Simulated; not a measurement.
# LaGaNiB (element-swapped structure): how the settings move a single-point run, part 2 of 3

Aim: see which settings change the result for LaGaNiB (element-swapped structure), by how much, and at what cost.

Reference level DFT r2SCAN, plane waves, PAW, scalar-relativistic, no spin polarisation. The steps go on from the part before.

## (3) Variant: starting moments, spin_polarized true, xc lda

input.yaml reads:

```yaml
crystal:
  lattice:
    - [3.956616, 0.0, 0.0]
    - [0.0, 3.956616, 0.0]
    - [0.0, 0.0, 8.104169]
  atoms:
    - { symbol: B, position: [0.75, 0.75, 0.44], spin: 1.0 }
    - { symbol: B, position: [0.25, 0.25, 0.56], spin: 1.0 }
    - { symbol: La, position: [0.25, 0.25, 0.17], spin: 2.0 }
    - { symbol: La, position: [0.75, 0.75, 0.83], spin: 2.0 }
    - { symbol: Ga, position: [0.75, 0.75, 0.18], spin: 1.0 }
    - { symbol: Ga, position: [0.25, 0.25, 0.82], spin: 3.0 }
    - { symbol: Ni, position: [0.75, 0.25, 0.5], spin: 2.0 }
    - { symbol: Ni, position: [0.25, 0.75, 0.5], spin: 2.0 }
  symmetry: { tolerance: 0.0003 }
kpoints:
  mp_grid: { grid: [5, 5, 3], shift: [0, 0, 0] }
magnetization:
  spin_polarized: true
scf:
  occupations: { method: tetrahedron }
hamiltonian:
  pseudopotentials: { kind: paw }
  xc: lda
basis:
  ecutwfc: 500
output:
  forces: true
  stress: true
  eigenvalues: true
```

Started as:

```
$ dft run input.yaml --threads 1 --pin off --max-ram 2560MiB --backend cpu --events-out ev --progress --plain --runs-dir out
```

Standard output:

```text
Warning: output.forces, output.stress, relax.cell or npt_langevin: where a Kohn–Sham band that disperses or a degenerate level is filled in part under the method tetrahedron, the forces or the stress that this run publishes need not agree with its energy (scf.occupations.method in the input reference, under Limitations); prefer a smearing scheme for the forces or the stress
Warning: RAYON_NUM_THREADS=1 ignored (pool sized by the plan → 1); use --threads N
band count auto-derived: 64 (N_el = 90.0; filled up to band 45; 63 by the electrons, moments and atoms)
Engine: dft, x86_64-unknown-linux-gnu
Pseudopotentials: kind: paw
Pseudopotential: B, paw, valence charge 3, recommended cutoff 420 eV (normal), B.paw
Pseudopotential: La, paw, valence charge 11, recommended cutoff 420 eV (normal), La.paw
Pseudopotential: Ga, paw, valence charge 13, recommended cutoff 420 eV (normal), Ga.paw
Pseudopotential: Ni, paw, valence charge 18, recommended cutoff 420 eV (normal), Ni.paw
Functional definition: SPW92
  exchange = slater_x
  correlation = pw_c
Crystal: 8 atoms, lattice volume = 126.869 Å³
Basis set: ecut = 500 eV, 3197 PW (Γ)
Bands: 64, of which v1, the nominal top of the filled ones, is band 45 counted from 1 (44 counted from 0)
Symmetry: 8 space group operations
Space group: P4mm (ITA 99), of the structure as read, at distance tolerance 1.5e-3 Å
Magnetic group: BNS 99.163 (UNI 823), of the structure as read, at distance tolerance 1.5e-3 Å
k-points: 12 of 75 (time reversal used)
Non-local potential: B, projectors of the file, l = 0: 2, l = 1: 2, l = 2: 1
Non-local potential: La, projectors of the file, l = 0: 3, l = 1: 2, l = 2: 2, l = 3: 3
Non-local potential: Ga, projectors of the file, l = 0: 2, l = 1: 2, l = 2: 3, l = 3: 1
Non-local potential: Ni, projectors of the file, l = 0: 3, l = 1: 2, l = 2: 3, l = 3: 1
PAW form: soft (Blöchl's): semilocal exchange-correlation on the pseudo side does not see the compensation charge
PAW frozen core: B, regenerated for the run's functional, and the local potential with it (the file was generated under x = pbe(κ = 0.804, μ = 0.2195149727645171), c = pbe(β = 0.06672455060314922))
PAW frozen core: La, regenerated for the run's functional, and the local potential with it (the file was generated under x = pbe(κ = 0.804, μ = 0.2195149727645171), c = pbe(β = 0.06672455060314922))
PAW frozen core: Ga, regenerated for the run's functional, and the local potential with it (the file was generated under x = pbe(κ = 0.804, μ = 0.2195149727645171), c = pbe(β = 0.06672455060314922))
PAW frozen core: Ni, regenerated for the run's functional, and the local potential with it (the file was generated under x = pbe(κ = 0.804, μ = 0.2195149727645171), c = pbe(β = 0.06672455060314922))
PAW one-centre angular grid: B, 110 points (default); XC on 64 Gauss nodes
PAW one-centre angular grid: La, 590 points (default); XC on 64 Gauss nodes
PAW one-centre angular grid: Ga, 590 points (default); XC on 64 Gauss nodes
PAW one-centre angular grid: Ni, 590 points (default); XC on 64 Gauss nodes
Initial density: superposition of atomic densities (chi_scale 0.1, normalization cell, long waves kept (reshape's long-wave potential 0.22 eV rms))
Starting moments: Σ|m| = 14 μB on 8 of 8 sites
Initial wavefunctions: pseudopotential atomic-orbital guess
Functional: x = slater, c = lda
SCF iter   1: F=—  HF=-31421.614705 eV  |F-HF|=—  |Δ(HF+E_count)|=         —  Δρ=2.56e-1 (↑2.56e-1 ↓2.56e-1)  dr2=3.77e2  dr2_m=2.15e1  M=5.800 μB ∫|m|=5.801 μB  β_m=0.30  ethr=3.10e-3  ⟨swp⟩=6.0  Hψ=5244  notcnv=0  defer=2
preconditioner: auto → Kerker (q_TF=auto, 2.577 Å⁻¹)  [metal: no gap  n_scr=38 (ndim 8)  ℏωp=27.6 eV  f_vac=0.000]
spin=Collinear: Kerker preconditioning applied to the charge; magnetization (m = ρ↑ − ρ↓) channel mixes plain (no charge-response kernel on spin).
SCF iter   2: F=—  HF=-31429.327284 eV  |F-HF|=—  |Δ(HF+E_count)|=    7.71e0  Δρ=3.00e-1 (↑1.37e-1 ↓3.00e-1)  dr2=1.07e2  dr2_m=2.49e1  M=1.451 μB ∫|m|=1.487 μB  β_m=0.30  ethr=3.10e-3  ⟨swp⟩=5.0  Hψ=4596  notcnv=0  defer=246
SCF iter   3: F=—  HF=-31412.716457 eV  |F-HF|=—  |Δ(HF+E_count)|=    1.66e1  Δρ=1.33e-1 (↑8.12e-2 ↓1.33e-1)  dr2=1.27e1  dr2_m=1.02e1  M=1.467 μB ∫|m|=1.517 μB  β_m=0.30  ethr=3.10e-3  ⟨swp⟩=4.1  Hψ=3749  notcnv=0  defer=259
SCF iter   4: F=—  HF=-31413.535508 eV  |F-HF|=—  |Δ(HF+E_count)|=   8.19e-1  Δρ=8.90e-2 (↑8.90e-2 ↓7.50e-2)  dr2=3.00e1  dr2_m=2.93e0  M=2.426 μB ∫|m|=2.443 μB  β_m=0.30  ethr=3.10e-3  ⟨swp⟩=3.6  Hψ=3285  notcnv=0  defer=263
SCF iter   5: F=—  HF=-31413.454709 eV  |F-HF|=—  |Δ(HF+E_count)|=   8.08e-2  Δρ=1.10e-1 (↑3.66e-2 ↓1.10e-1)  dr2=1.64e1  dr2_m=4.16e0  M=0.961 μB ∫|m|=0.996 μB  β_m=0.30  ethr=3.10e-3  ⟨swp⟩=3.3  Hψ=3221  notcnv=0  defer=260
SCF iter   6: F=—  HF=-31412.585037 eV  |F-HF|=—  |Δ(HF+E_count)|=   8.70e-1  Δρ=5.61e-2 (↑2.77e-2 ↓5.61e-2)  dr2=2.21e0  dr2_m=1.84e0  M=1.011 μB ∫|m|=1.053 μB  β_m=0.30  ethr=3.10e-3  ⟨swp⟩=2.5  Hψ=2324  notcnv=0  defer=258
SCF iter   7: F=—  HF=-31412.517327 eV  |F-HF|=—  |Δ(HF+E_count)|=   6.77e-2  Δρ=2.99e-2 (↑2.47e-2 ↓2.99e-2)  dr2=7.33e-2  dr2_m=8.64e-1  M=0.965 μB ∫|m|=0.998 μB  β_m=0.30  ethr=2.46e-3  ⟨swp⟩=2.6  Hψ=1612  notcnv=0  defer=258
SCF iter   8: F=—  HF=-31412.622920 eV  |F-HF|=—  |Δ(HF+E_count)|=   1.06e-1  Δρ=2.68e-2 (↑2.68e-2 ↓1.37e-2)  dr2=9.81e-1  dr2_m=3.38e-1  M=0.961 μB ∫|m|=0.978 μB  β_m=0.30  ethr=8.15e-5  ⟨swp⟩=3.2  Hψ=2408  notcnv=0  defer=265
SCF iter   9: F=—  HF=-31412.637336 eV  |F-HF|=—  |Δ(HF+E_count)|=   1.44e-2  Δρ=2.13e-2 (↑2.13e-2 ↓9.86e-3)  dr2=4.27e-1  dr2_m=2.29e-1  M=0.832 μB ∫|m|=0.852 μB  β_m=0.30  ethr=8.15e-5  ⟨swp⟩=2.5  Hψ=1589  notcnv=0  defer=265
SCF iter  10: F=—  HF=-31412.646231 eV  |F-HF|=—  |Δ(HF+E_count)|=   8.90e-3  Δρ=1.81e-2 (↑1.17e-2 ↓1.81e-2)  dr2=1.22e-1  dr2_m=2.55e-1  M=0.640 μB ∫|m|=0.675 μB  β_m=0.30  ethr=8.15e-5  ⟨swp⟩=3.5  Hψ=1997  notcnv=0  defer=265
Mixer restart at iter 10: flushing history
spin-set hold released at iteration 10 (site moments contracting): the magnetisation degrees of freedom join the quasi-Newton model from the next iteration; the mixer history was flushed
SCF iter  11: F=—  HF=-31412.664795 eV  |F-HF|=—  |Δ(HF+E_count)|=   1.86e-2  Δρ=1.38e-2 (↑1.38e-2 ↓6.28e-3)  dr2=8.69e-2  dr2_m=1.11e-1  M=0.627 μB ∫|m|=0.649 μB  β_m=0.45  ethr=8.15e-5  ⟨swp⟩=2.8  Hψ=2002  notcnv=0  defer=265
SCF iter  12: F=—  HF=-31412.711219 eV  |F-HF|=—  |Δ(HF+E_count)|=   4.64e-2  Δρ=1.99e-2 (↑3.74e-3 ↓1.99e-2)  dr2=5.49e-1  dr2_m=1.30e-1  M=0.385 μB ∫|m|=0.421 μB  β_m=0.18  ethr=8.15e-5  ⟨swp⟩=3.0  Hψ=2940  notcnv=0  defer=257  recentre
SCF iter  13: F=—  HF=-31412.686138 eV  |F-HF|=—  |Δ(HF+E_count)|=   2.51e-2  Δρ=9.13e-3 (↑9.13e-3 ↓8.90e-3)  dr2=5.85e-3  dr2_m=9.41e-2  M=0.429 μB ∫|m|=0.456 μB  β_m=0.35  ethr=8.15e-5  ⟨swp⟩=3.0  Hψ=2068  notcnv=0  defer=257
SCF iter  14: F=—  HF=-31412.709055 eV  |F-HF|=—  |Δ(HF+E_count)|=   2.29e-2  Δρ=6.06e-3 (↑1.49e-3 ↓6.06e-3)  dr2=3.00e-2  dr2_m=1.53e-2  M=0.191 μB ∫|m|=0.210 μB  β_m=0.57  ethr=6.49e-6  ⟨swp⟩=3.7  Hψ=2475  notcnv=0  defer=257
SCF iter  15: F=—  HF=-31412.723132 eV  |F-HF|=—  |Δ(HF+E_count)|=   1.41e-2  Δρ=7.02e-3 (↑4.91e-3 ↓7.02e-3)  dr2=2.85e-1  dr2_m=1.58e-3  M=-0.085 μB ∫|m|=0.113 μB  β_m=0.78  ethr=6.49e-6  ⟨swp⟩=4.4  Hψ=2606  notcnv=0  defer=257  recentre
SCF iter  16: F=—  HF=-31412.722824 eV  |F-HF|=—  |Δ(HF+E_count)|=   3.08e-4  Δρ=6.80e-3 (↑4.89e-3 ↓6.80e-3)  dr2=2.67e-1  dr2_m=1.19e-3  M=-0.061 μB ∫|m|=0.107 μB  β_m=0.82  ethr=6.49e-6  ⟨swp⟩=2.2  Hψ=1778  notcnv=0  defer=262
SCF iter  17: F=—  HF=-31412.713740 eV  |F-HF|=—  |Δ(HF+E_count)|=   9.08e-3  Δρ=2.50e-3 (↑9.23e-4 ↓2.50e-3)  dr2=2.31e-2  dr2_m=7.52e-4  M=-0.007 μB ∫|m|=0.071 μB  β_m=0.60  ethr=6.49e-6  ⟨swp⟩=3.5  Hψ=2016  notcnv=0  defer=262
SCF iter  18: F=—  HF=-31412.712530 eV  |F-HF|=—  |Δ(HF+E_count)|=   1.21e-3  Δρ=6.68e-4 (↑1.85e-4 ↓6.68e-4)  dr2=1.19e-3  dr2_m=1.08e-4  M=0.018 μB ∫|m|=0.038 μB  β_m=0.58  ethr=6.49e-6  ⟨swp⟩=2.7  Hψ=1672  notcnv=0  defer=262
SCF iter  19: F=—  HF=-31412.712356 eV  |F-HF|=—  |Δ(HF+E_count)|=   1.74e-4  Δρ=2.09e-4 (↑1.19e-4 ↓2.09e-4)  dr2=3.95e-5  dr2_m=2.78e-5  M=0.015 μB ∫|m|=0.024 μB  β_m=0.64  ethr=1.32e-6  ⟨swp⟩=2.6  Hψ=1473  notcnv=0  defer=262
SCF iter  20: F=—  HF=-31412.712349 eV  |F-HF|=—  |Δ(HF+E_count)|=   6.50e-6  Δρ=5.43e-5 (↑4.57e-5 ↓5.43e-5)  dr2=8.28e-7  dr2_m=2.68e-6  M=0.008 μB ∫|m|=0.010 μB  β_m=0.82  ethr=4.39e-8  ⟨swp⟩=2.8  Hψ=2492  notcnv=0  defer=262
SCF iter  21: F=—  HF=-31412.712358 eV  |F-HF|=—  |Δ(HF+E_count)|=   9.05e-6  Δρ=2.40e-5 (↑2.40e-5 ↓2.21e-5)  dr2=2.05e-7  dr2_m=6.10e-7  M=0.003 μB ∫|m|=0.004 μB  β_m=0.91  ethr=9.21e-10  ⟨swp⟩=3.9  Hψ=2779  notcnv=0  defer=262
SCF iter  22: F=—  HF=-31412.712352 eV  |F-HF|=—  |Δ(HF+E_count)|=   6.08e-6  Δρ=2.64e-5 (↑2.64e-5 ↓1.91e-5)  dr2=3.41e-6  dr2_m=1.86e-8  M=0.000 μB ∫|m|=0.001 μB  β_m=0.95  ethr=1.11e-10  ⟨swp⟩=9.9  Hψ=7685  notcnv=0  recentre
SCF iter  23: F=—  HF=-31412.712367 eV  |F-HF|=—  |Δ(HF+E_count)|=   1.47e-5  Δρ=1.52e-5 (↑7.35e-6 ↓1.52e-5)  dr2=5.24e-7  dr2_m=2.24e-8  M=-0.000 μB ∫|m|=0.000 μB  β_m=0.66  ethr=2.27e-10  ⟨swp⟩=3.2  Hψ=2683  notcnv=0  defer=258
iter 24 did not close the SCF: its close was put off for a magnetic moment that had not settled (scf_convergence_deferred on its scf_iter line)
SCF iter  24: F=-31412.712363 eV  HF=-31412.712363 eV  |F-HF|=1.75e-8  |Δ(HF+E_count)|=   4.10e-6  Δρ=1.99e-6 (↑1.99e-6 ↓9.07e-7)  dr2=1.81e-8  dr2_m=7.78e-10  M=-0.000 μB ∫|m|=0.000 μB  β_m=0.67  ethr=1.11e-10  ⟨swp⟩=3.0  Hψ=5210  notcnv=0
SCF iter  25: F=-31412.712364 eV  HF=-31412.712364 eV  |F-HF|=2.74e-9  |Δ(HF+E_count)|=   6.27e-7  Δρ=6.06e-7 (↑5.52e-7 ↓6.06e-7)  dr2=2.75e-9  dr2_m=5.39e-11  M=-0.000 μB ∫|m|=0.000 μB  ethr=2.01e-11  ⟨swp⟩=2.0  Hψ=3874  notcnv=0
SCF 1 converged in 25 iterations: F = -31412.712364 eV  dr2 = 2.75e-9
WARN: the starting moments were not kept: the SCF closed with an absolute magnetisation of 4.5e-5 μB, where they sum to 14 μB in size (8 sites). That is at most 0.1 of that sum. Measured as dr2_m measures the in/out step, that magnetisation stands 6.5e-11 eV from none, at or under the dr2_threshold of 1.0e-7 eV: it is no larger than a step whose dr2_m would equal this threshold. The system may hold no moment; this SCF shows only that its start led to no more than that. To try another start: raise the starting moments (crystal.atoms[].spin, magnetization.per_species, magnetization.initial_magnetization, or on a non-collinear deck that types none of these the spinor_matrix: blocks that start its atoms; where the total moment is fixed, keep their sum and leave initial_magnetization as it is; typed ones take the place of any that the run laid by itself, positive ones on a crystal's lanthanoids without a Hubbard term where scf.initial_density.shell_occupations: [] is typed) or, if the notice of its spin-set hold's release reads "site moments contracting" or "site moments show no strong build", lengthen the hold (scf.mixing.spin_hold: { on: { confirm: 4 } }). Each may lead to a state that holds a moment. A second SCF, from the converged charge density, with the starting moments and any scf.initial_density.shell_occupations laid on it anew, would have followed, and was not run: the deck does not ask for one (magnetization.retry_lost_moments is false, the default). To let it run, set magnetization.retry_lost_moments: true and run the deck again, where that key's refused combinations let it; where memory then withholds it, that run's warning says so.
this state was not tested for a lower state beside it, because cold or Methfessel-Paxton smearing, or corrected tetrahedra, fill the levels in a way that the test cannot read (fill_not_monotonic; see scf.lower_state_search)
SCF converged after 25 iterations
Magnetization: -0.0000 μB (45.0000 up, 45.0000 down)
Absolute magnetization: 0.0000 μB (∫|ρ↑−ρ↓|, with the PAW one-centre terms)
Spin contamination: 0.0000 ħ² per cell (⟨S²⟩ above its minimum at these occupations)
Per-site moments (μB) at R_I (Å): [(3.2519092346530825e-8, 0.8403407378584564), (2.96432466904788e-8, 0.8403407378584564), (-4.683898367938064e-6, 1.1545559498215208), (-5.118292729832615e-6, 1.1545559498215208), (-1.2493412822829718e-6, 0.86917212525), (-1.3611746065623392e-6, 0.86917212525), (-2.2507854459734544e-7, 0.8403407378584564), (-2.2507854441448815e-7, 0.8403407378584564)]
Free energy (F): -31412.712364 eV
Harris-Foulkes:  -31412.712364 eV  (|F-HF|=2.74e-9)
Internal energy: -31412.701464 eV  (E = F + TS)
E sigma→0 (E₀):  -31412.712364 eV
Entropy (-TS):   -0.010900 eV (-1.362 meV/atom)
Fermi energy:    13.069065 eV
--- Per-component energies (eV) ---
  E_band       = -713.814299
  E_kinetic    = 1293.520295
  E_local      = -14655.948533  (includes V_loc(G=0)·N_el)
  E_nonlocal   = 2341.270646
  E_hartree    = 6509.974808
  E_xc         = -657.707656
  E_vxc        = -719.756033  (∫ρ·V_xc dr)
  E_paw        = -17569.274289  (= ΣΔE_a)
  E_vpaw       = -1992.845151  (= ΣTr[D̂ρ^β])
  E_aug_tail   = 0.000347  (compensation charges beyond the density's cutoff)
  E_ewald      = -8679.599384
  E_core_change = 5.062302  (= ΣΔE_core)
  E_smearing   = -0.010900  (= −TS)
  E_closure    = -0.000000  (closes the sum)
  Σ components = -31412.712364   (vs F -31412.712364, Δ=0.00e0)
--- Forces (eV/Å), atoms counted from 1 ---
  atom   1  B     -0.00000000     0.00000000     0.20549121
  atom   2  B     -0.00000000     0.00000000    -0.20549315
  atom   3  La     0.00000000     0.00000000     1.97530926
  atom   4  La    -0.00000000     0.00000000    -1.97530286
  atom   5  Ga     0.00000000     0.00000000     0.74153729
  atom   6  Ga    -0.00000000     0.00000000    -0.74153665
  atom   7  Ni    -0.00000000     0.00000000    -0.00000037
  atom   8  Ni     0.00000000     0.00000000    -0.00000037
  max |Σ_I F_I| component: 4.36e-6 eV/Å
--- Stress (GPa, compression-positive) ---
        8.122081       0.000000       0.000000
        0.000000       8.122081       0.000000
        0.000000       0.000000       2.180766
  P = ⅓ Tr σ = 6.1416 GPa (61.416 kbar)
--- Band table (eV; the first three rows and the last of 24) ---
  k-point 0 ↑: bands = ["-89.3231", "-89.3183", "-50.2759", "-50.2759", "-50.2453", "-50.2453", "-49.9301", "-49.9244", "-18.8287", "-18.7366", "-3.0188", "-2.5691", "-2.5691", "-2.4915", "-2.3450", "-2.3450", "-1.6654", "-1.6571", "-1.6135", "-1.6040", "-1.6033", "-1.5304", "-1.5304", "-1.5281", "-1.5197", "-1.5197", "3.1302", "5.1889", "6.7245", "7.7863", "10.0381", "10.1317", "10.3469", "10.3469", "10.5354", "10.5354", "10.8288", "11.3145", "11.4819", "12.0016", "12.0016", "12.2527", "12.5682", "12.8047", "13.4719", "14.4662", "14.4662", "14.5430", "14.5430", "15.3896", "15.5994", "15.7200", "15.7200", "15.7930", "15.9871", "15.9989", "16.0397", "16.0886", "16.0886", "16.5034", "16.5499", "16.5499", "16.5817", "16.5817"]
  k-point 1 ↑: bands = ["-89.3231", "-89.3183", "-50.2759", "-50.2759", "-50.2453", "-50.2453", "-49.9301", "-49.9244", "-18.8283", "-18.7370", "-2.9938", "-2.5687", "-2.5687", "-2.5390", "-2.3455", "-2.3455", "-1.6654", "-1.6571", "-1.6132", "-1.6035", "-1.5880", "-1.5300", "-1.5300", "-1.5259", "-1.5199", "-1.5199", "3.2803", "5.0311", "6.6385", "7.4921", "10.1318", "10.3523", "10.3523", "10.5225", "10.5225", "10.5257", "10.9172", "11.3874", "11.4818", "12.0148", "12.0148", "12.2527", "12.5051", "13.1799", "13.7240", "14.4123", "14.4123", "14.6890", "14.6890", "14.9347", "15.4065", "15.5930", "15.5930", "15.7914", "15.9879", "15.9943", "16.0486", "16.1304", "16.1304", "16.3029", "16.3049", "16.3049", "16.5968", "16.6073"]
  k-point 2 ↑: bands = ["-89.3226", "-89.3188", "-50.2730", "-50.2729", "-50.2482", "-50.2482", "-49.9295", "-49.9250", "-18.8035", "-18.7286", "-2.9942", "-2.9341", "-2.7076", "-2.6993", "-2.5667", "-2.4960", "-1.5936", "-1.5923", "-1.5489", "-1.5269", "-1.5214", "-1.5168", "-1.4843", "-1.4388", "-1.4096", "-1.3857", "3.5354", "5.4424", "7.2560", "8.0132", "9.6754", "9.7976", "9.9757", "10.2034", "10.3072", "10.5678", "10.9841", "11.3067", "11.3211", "11.6893", "11.8216", "12.5036", "12.7444", "12.8627", "13.0575", "13.5674", "13.8358", "14.4345", "14.6940", "15.2595", "15.7240", "15.7294", "15.7433", "15.7437", "15.8636", "15.9652", "16.0661", "16.0838", "16.1165", "16.1262", "16.3183", "16.3433", "16.4996", "16.6253"]
  k-point 11 ↓: bands = ["-89.3209", "-89.3205", "-50.2788", "-50.2759", "-50.2452", "-50.2423", "-49.9275", "-49.9270", "-18.7079", "-18.6990", "-3.2029", "-3.1106", "-2.9453", "-2.7878", "-2.6433", "-2.5968", "-1.5962", "-1.5883", "-1.5553", "-1.5417", "-1.5356", "-1.5266", "-1.5165", "-1.5132", "-1.4939", "-1.4546", "5.0757", "5.3177", "7.1917", "7.8128", "8.1368", "8.8553", "9.9099", "9.9551", "10.3678", "10.4472", "11.0790", "11.2019", "11.6017", "11.7849", "12.1754", "12.5592", "12.6819", "12.8251", "12.9429", "13.4327", "13.5485", "13.9152", "14.6060", "14.9266", "15.6347", "15.6659", "15.8138", "15.8428", "15.8698", "15.9111", "15.9713", "15.9892", "16.0959", "16.1074", "16.1877", "16.3042", "16.7846", "17.0611"]
```

Run time: 32 s. Hardware: 1 thread of Intel Xeon Platinum 8559C (Emerald Rapids), shared host; peak memory 0.6 GiB.

A change of functional puts the total energy on another scale; the pressure goes from 13.5 to 6.1 GPa and the largest force goes from 2.07 to 1.98 eV/Å. The spin polarisation changed too. Cost: 25 SCF cycles against 12, 32 s against 10 s.

[end of part 2 of 3]
